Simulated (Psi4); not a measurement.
# SnCl2 (SMILES [Cl][Sn][Cl]): PBE/def2-QZVP (density fitting, core potential, sweep point 5)

Aim: the vertical singlet–triplet gap of SnCl2 at PBE/def2-QZVP (density fitting, core potential, sweep point 5), from 2 runs. 

The results are computed with Psi4 1.11.

## (1) The system as given

The species is SnCl2 (3 atoms), meant as a singlet with charge 0. As SMILES, `[Cl][Sn][Cl]`. The coordinates come from a PBE0-D4/def2-TZVP relaxation.

Bond lengths: Cl1–Sn2 2.363 Å, Sn2–Cl3 2.363 Å. Angles: Cl1–Sn2–Cl3 98.4°.

## (2) The energy at PBE/def2-QZVP (density fitting, core potential, sweep point 5)

File cl2sn.py:

```python
import psi4

psi4.set_memory('1600 MB')
psi4.set_num_threads(1)
psi4.set_output_file('cl2sn.out', False)

molecule = psi4.geometry("""
0 1
Cl     1.154200     1.220700     0.756000
Sn    -0.796900     0.518900    -0.376600
Cl    -0.368200    -1.804500    -0.392600
symmetry c1
""")

options = {'basis': 'def2-QZVP', 'reference': 'rks', 'puream': True, 'scf_type': 'df', 'dft_radial_points': 99, 'dft_spherical_points': 590}
psi4.set_options(options)

result, w = psi4.energy('PBE', molecule=molecule, return_wfn=True)
print(f'total energy {result:.8f} hartree = {result * 27.211386:.5f} eV')
```

Command:

```
$ python cl2sn.py
```

cl2sn.out:

```text
[...]
    !!!  WARNING: ECP capability is in beta. Please check occupations closely.  !!!
[...]
  Running in c1 symmetry.
[...]
  Nuclear repulsion =  210.297974598311555
[...]
  Multiplicity = 1
[...]
  Nalpha       = 28
  Nbeta        = 28
[...]
    Number of basis functions: 222
[...]
   @DF-RKS iter   1: -1134.04914502344491   -7.26709e-01   4.56816e-03 DIIS/ADIIS
[...]
   @DF-RKS iter   9: -1134.50377926819715   -4.99090e-08   5.96965e-07 DIIS
[...]
    Orbital Energies [Eh]
    ---------------------
    Doubly Occupied:
       1A   -100.654280     2A   -100.654263     3A     -9.165290
       4A     -9.165276     5A     -6.984892     6A     -6.984878
       7A     -6.981799     8A     -6.981785     9A     -6.980145
      10A     -6.980131    11A     -4.937078    12A     -3.322053
      13A     -3.315783    14A     -3.313906    15A     -0.984736
      16A     -0.981648    17A     -0.980118    18A     -0.979994
      19A     -0.974921    20A     -0.737422    21A     -0.720909
      22A     -0.448032    23A     -0.332906    24A     -0.302887
      25A     -0.301171    26A     -0.283829    27A     -0.272487
      28A     -0.257301
[...]
  @DF-RKS Final Energy: -1134.50377926819715
   => Energetics <=
    Nuclear Repulsion Energy =            210.2979745983115549
    One-Electron Energy =               -2067.3710091274192564
    Two-Electron Energy =                 796.7599706461760434
    DFT Exchange-Correlation Energy =     -74.1907153852655767
    Empirical Dispersion Energy =           0.0000000000000000
    VV10 Nonlocal Energy =                  0.0000000000000000
    Total Energy =                      -1134.5037792681971496
[...]
 Multipole Moments:
 ------------------------------------------------------------------------------------
     Multipole            Electronic (a.u.)      Nuclear  (a.u.)        Total (a.u.)
 ------------------------------------------------------------------------------------
 L = 1.  Multiply by 2.5417464519 to convert [e a0] to [Debye]
 Dipole X            :        -34.1747068           33.1509764           -1.0237304
 Dipole Y            :         21.2103375          -20.5747249            0.6356127
 Dipole Z            :         -0.0000002           -0.0000000           -0.0000002
 Magnitude           :                                                    1.2050010
[...]
```

The script printed:

```text
total energy -1134.50377927 hartree = -30871.42026 eV
```

Run time: 13 s. Hardware: 1 thread of Intel Xeon Platinum 8488C (Sapphire Rapids), shared host; peak memory 1.2 GiB.

## (3) The triplet

File calc.py:

```python
import psi4

psi4.set_memory('1600 MB')
psi4.set_num_threads(1)
psi4.set_output_file('cl2sn.out', False)

mol = psi4.geometry("""
0 3
Cl     1.154200     1.220700     0.756000
Sn    -0.796900     0.518900    -0.376600
Cl    -0.368200    -1.804500    -0.392600
symmetry c1
""")

psi4.set_options({
    'basis': 'def2-QZVP',
    'reference': 'uks',
    'puream': True,
    'scf_type': 'df',
    'dft_radial_points': 99,
    'dft_spherical_points': 590,
    'maxiter': 150,
})

result = psi4.energy("PBE")
print(f'total energy {result:.8f} hartree = {result * 27.211386:.5f} eV')
```

Command:

```
$ python calc.py
```

cl2sn.out:

```text
[...]
    !!!  WARNING: ECP capability is in beta. Please check occupations closely.  !!!
[...]
  Running in c1 symmetry.
[...]
  Nuclear repulsion =  210.297974598311555
[...]
  Multiplicity = 3
[...]
  Nalpha       = 29
  Nbeta        = 27
[...]
    Number of basis functions: 222
[...]
   @DF-UKS iter   1: -1133.73919773405964   -4.16762e-01   5.04574e-03 DIIS/ADIIS
[...]
   @DF-UKS iter  11: -1134.39713159145617   -4.62501e-08   3.01160e-07 DIIS
[...]
   @S^2 Observed:                2.002701329E+00
[...]
    Orbital Energies [Eh]
    ---------------------
    Alpha Occupied:
       1A   -100.681877     2A   -100.681875     3A     -9.191647
       4A     -9.191647     5A     -7.015568     6A     -7.015568
       7A     -7.006119     8A     -7.006119     9A     -7.005665
      10A     -7.005665    11A     -4.938178    12A     -3.320645
      13A     -3.319266    14A     -3.315350    15A     -0.989636
      16A     -0.984125    17A     -0.980572    18A     -0.980427
      19A     -0.979399    20A     -0.760869    21A     -0.745769
      22A     -0.465772    23A     -0.360531    24A     -0.322335
      25A     -0.315254    26A     -0.299262    27A     -0.292198
      28A     -0.288656    29A     -0.155417
    Alpha Virtual:
[...]
  @DF-UKS Final Energy: -1134.39713159145617
   => Energetics <=
    Nuclear Repulsion Energy =            210.2979745983115549
    One-Electron Energy =               -2066.5165981121908771
    Two-Electron Energy =                 795.9828459056066094
    DFT Exchange-Correlation Energy =     -74.1613539831835880
    Empirical Dispersion Energy =           0.0000000000000000
    VV10 Nonlocal Energy =                  0.0000000000000000
    Total Energy =                      -1134.3971315914561728
[...]
 Multipole Moments:
 ------------------------------------------------------------------------------------
     Multipole            Electronic (a.u.)      Nuclear  (a.u.)        Total (a.u.)
 ------------------------------------------------------------------------------------
 L = 1.  Multiply by 2.5417464519 to convert [e a0] to [Debye]
 Dipole X            :        -33.8408087           33.1509764           -0.6898323
 Dipole Y            :         21.0028400          -20.5747249            0.4281151
 Dipole Z            :          0.0000005           -0.0000000            0.0000005
 Magnitude           :                                                    0.8118812
[...]
```

On the terminal:

```text
total energy -1134.39713159 hartree = -30868.51823 eV
```

Wall time 22 s (1 thread of Intel Xeon Platinum 8488C (Sapphire Rapids), shared host); peak memory 1.2 GiB.

## (4) Results

Level: PBE/def2-QZVP (density fitting, core potential, sweep point 5).

| quantity | value |
| --- | --- |
| singlet: total energy | -1134.50378 Eh |
| singlet: dipole moment | 3.06 D |
| singlet: HOMO energy | -7.00 eV |
| singlet: LUMO energy | -3.81 eV |
| singlet: HOMO–LUMO gap | 3.19 eV |
| triplet: total energy | -1134.39713 Eh |
| triplet: dipole moment | 2.06 D |
| triplet: HOMO energy (highest over α and β) | -4.23 eV |
| triplet: ⟨S²⟩ | 2.003 |
| vertical energy of the triplet above the singlet | 2.902 eV |

At this shape the triplet lies 2.90 eV (67 kcal/mol) above the singlet.
